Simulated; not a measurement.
# BaInHg6: a trial structure relaxed, part 3 of 3

Where does BaInHg6 go from the start given, ZrTiF6 type (Fm-3m, No. 225)?

DFT PBE, scalar-relativistic, plane waves, PAW. Earlier steps stand in the parts before.

### 5 A run with other settings

The input, input.yaml:

```yaml
crystal:
  lattice:
    - [0.0, 6.54122195, 6.54122195]
    - [6.54122195, 0.0, 6.54122195]
    - [6.54122195, 6.54122195, 0.0]
  atoms:
    - { symbol: Ba, position: [0.5, 0.5, 0.5] }
    - { symbol: In, position: [0.0, 0.0, 0.0] }
    - { symbol: Hg, position: [0.2315554774, 0.2315554774, 0.7684445226] }
    - { symbol: Hg, position: [0.7684445226, 0.7684445226, 0.2315554774] }
    - { symbol: Hg, position: [0.7684445226, 0.2315554774, 0.2315554774] }
    - { symbol: Hg, position: [0.2315554774, 0.7684445226, 0.7684445226] }
    - { symbol: Hg, position: [0.2315554774, 0.7684445226, 0.2315554774] }
    - { symbol: Hg, position: [0.7684445226, 0.2315554774, 0.7684445226] }
basis:
  ecutwfc: 420
kpoints:
  mp_grid: { grid: [6, 6, 6] }
hamiltonian:
  xc: pbe
  hubbard: { sites: [{ species: In, l: f, u_eff: 4.0 }] }
scf:
  occupations: { method: gaussian, width: 0.1 }
  max_iter: 50
output:
  forces: true
  eigenvalues: true
  stress: true
```

Started as:

```sh
> dft run input.yaml --threads 1 --pin off --max-ram 2560MiB --backend cpu --events-out ev --progress --plain --runs-dir out
```

Log:

```text
Error: inconsistent input (hamiltonian.hubbard.sites[].l, hamiltonian.hubbard.sites[].shell): the file of In doesn't list 4f, and it can't be added: PBE doesn't bind the shell 4f of the free atom, whose level lies at +1.00 eV. Type an atom or ion with it (hamiltonian.pseudopotentials.projection_atoms), take another file or name another shell
```

It took 0.39 s on 1 thread of Oxide Virtual Turin-like (Zen 5), shared host; peak memory 0.1 GiB.

### 6 What went wrong

Nothing was computed: the input was turned down at the start. It says: «inconsistent input (hamiltonian.hubbard.sites[].l, hamiltonian.hubbard.sites[].shell): the file of In doesn't list 4f, and it can't be added: PBE doesn't bind the shell 4f of the free atom, whose level lies at +1.00 eV ...»

Look at the input: hamiltonian.hubbard.sites is [{species: In, l: f, u_eff: 4.0}]. The Hubbard term names a species or shell that the system's potentials don't have.

Remedy: delete hamiltonian.hubbard.sites.

### 7 Results

The summary covers parts 1 to 3. Changes of volume or cell count from the first structure of part 1.

Formation energies count from the elements, computed with the same settings in runs not shown here.

| quantity | value |
| --- | --- |
| cell (conventional) | a = 13.082 Å, b = 13.082 Å, c = 13.082 Å, α = 90.00°, β = 90.00°, γ = 90.00° |
| space group | Fm-3m (No. 225) |
| volume | 69.97 Å³/atom |
| gap on the mesh | none (metal) |
| formation energy from the elements | +0.102 eV/atom |

**Reading.** The space group stayed Fm-3m, and from the first guess the volume went from 35.75 to 69.97 Å³/atom. The formation energy of +0.10 eV/atom is positive, so the elements lie lower than this structure; another structure of the compound can lie lower. The runs treat Hg without spin-orbit coupling.
